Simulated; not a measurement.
# TlI: which structure wins under pressure

Computed with an electronic-structure code (DFT, r2SCAN, PAW with the program's default frozen-core files, scalar-relativistic, unless a step's input says otherwise).

## 1. Starting point

It takes space group Pm-3m (No. 221, cubic). The conventional cell has a = 3.481 Å, b = 3.481 Å, c = 3.481 Å, α = 90.00°, β = 90.00°, γ = 90.00°. Tl (site symmetry m-3m) is surrounded by 8 I at 3.02 Å. Around I (site symmetry m-3m) lie 8 Tl at 3.02 Å.

Coordinates:

```cif
data_structure
_symmetry_space_group_name_H-M 'Pm-3m'
_symmetry_Int_Tables_number 221
_cell_length_a 3.4815
_cell_length_b 3.4815
_cell_length_c 3.4815
_cell_angle_alpha 90.000
_cell_angle_beta 90.000
_cell_angle_gamma 90.000
_cell_volume 42.20
loop_
_atom_site_label
_atom_site_type_symbol
_atom_site_symmetry_multiplicity
_atom_site_Wyckoff_symbol
_atom_site_fract_x
_atom_site_fract_y
_atom_site_fract_z
_atom_site_occupancy
Tl1 Tl 1 a 0.00000 0.00000 0.00000 1
I1 I 1 b 0.50000 0.50000 0.50000 1
```

The file gives the conventional cell by its symmetry; the runs use the cell typed in the input.

Atoms are numbered in the order of the input: Tl1, I2.

## 2. Cell relaxed at zero pressure, PAW

Input file input.yaml:

```yaml
crystal:
  lattice:
    - [3.4814515281, 0.0, 0.0]
    - [0.0, 3.4814515281, 0.0]
    - [0.0, 0.0, 3.4814515281]
  atoms:
    - { symbol: Tl, position: [0.0, 0.0, 0.0] }
    - { symbol: I, position: [0.5, 0.5, 0.5] }
kpoints:
  mp_grid: { grid: [12, 12, 12] }
scf:
  occupations: { method: fermi_dirac, width: 0.05 }
hamiltonian:
  xc: r2scan
  pseudopotentials: { kind: paw }
output:
  forces: true
  stress: true
  write_density: true
  write_potential: true
  elf: true
  volumetric_format: npy
relax:
  f_tol: 0.005
  max_steps: 40
  cell: {}
```

Run with:

```
$ dft run input.yaml --threads 2 --pin off --max-ram 5120MiB --backend cpu --events-out ev --progress --plain --runs-dir out
```

**Question.** How long does this run take on 2 threads of Arm Neoverse V1, shared host, and how much memory does it need?

About 66 s, with a peak of 0.58 GiB.
